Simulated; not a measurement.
# YbP (rocksalt): zero-pressure volume and bulk modulus with r²SCAN + rVV10

Aim: take the cell of YbP (rocksalt) to zero pressure with r²SCAN + rVV10 with U = 4 eV on Yb 4f, then fit an equation of state.

Method: DFT r²SCAN + rVV10 with U = 4 eV on Yb 4f, scalar-relativistic, plane waves, PAW.

2 further runs of the same task are left out: 1 that didn't finish, 1 set aside as unsound or not needed.

### 1 The system as given

The structure is cubic, space group Fm-3m (No. 225). The conventional cell has a = 5.552 Å, b = 5.552 Å, c = 5.552 Å, α = 90.00°, β = 90.00°, γ = 90.00°. Around Yb (site symmetry m-3m) lie 6 P at 2.78 Å. Around P (site symmetry m-3m) lie 6 Yb at 2.78 Å.

As a file:

```
CELL_PARAMETERS angstrom
0.00000 2.77575 2.77575
2.77575 0.00000 2.77575
2.77575 2.77575 0.00000
ATOMIC_POSITIONS crystal
Yb 0.50000 0.50000 0.50000
P 0.00000 0.00000 0.00000
```

An earlier run on this cell at PBE+U (U_eff = 6 eV on Yb 4f) gave 5.83 GPa at 21.387 Å³/atom (8×8×8 mesh), no gap, no moment left. The cell is compressed at this level.

### 2 At the given cell

input.yaml

```yaml
crystal:
  lattice:
    - [0.0, 2.7757514941, 2.7757514941]
    - [2.7757514941, 0.0, 2.7757514941]
    - [2.7757514941, 2.7757514941, 0.0]
  atoms:
    - { symbol: Yb, position: [0.5, 0.5, 0.5], spin: 0.05 }
    - { symbol: P, position: [0.0, 0.0, 0.0] }
basis:
  ecutwfc: 500
  ecutrho_ratio: 4
kpoints:
  mp_grid: { grid: [8, 8, 8] }
hamiltonian:
  xc: r2scan
  dispersion: rvv10
  hubbard: { sites: [{ species: Yb, l: f, u_eff: 4.0 }] }
scf:
  occupations: { method: gaussian, width: 0.05 }
  lower_state_search: "off"
output:
  forces: true
  stress: true
  eigenvalues: true
  populations: true
  hubbard: { sites: [{ species: Yb, l: f }] }
magnetization:
  spin_polarized: true
checkpoint:
  read: start.run
  write: ck
  compress: false
  write_wavefunctions: false
  write_every: 100000
```

start.run holds the state of a PBE+U run on this cell.

Launch:

```sh
$ dft run input.yaml --threads 4 --pin off --max-ram 6144MiB --backend cpu --events-out ev --progress --plain --runs-dir out
```

The runs that follow: A step to a new volume; A step to a new volume; Volume × 0.98 of the new zero; Volume × 1.02 of the new zero; Volume × 0.96 of the new zero; Volume × 1.04 of the new zero.

Q: Predict the outcome of this session. Wanted: volume nearest zero pressure; fit.

The runs gave:

| quantity | value |
| --- | --- |
| volume nearest zero pressure | 22.321 Å³/atom at -0.02 GPa |
| gap on the mesh there | none (metal) |
| fit | no modulus quoted |
| time in all | 69 s |

The points don't follow one smooth curve, or give an unlikely pressure derivative, as when the electronic state or the structure changes between volumes; no modulus is quoted. A run loses the moments it was seeded with; other starts can end magnetic. Spin–orbit coupling is left out, though the cell holds Yb; it splits the 4f levels.

Timing: 8 of the runs behind this (inputs of 2 atoms) took 2.5 to 14 s of wall time each (median 9.9 s), on 4 threads of Arm Neoverse V1. Among them: PBE+U single point, 2.5 s. The hosts were shared, so the times are rough. The program was a development build.
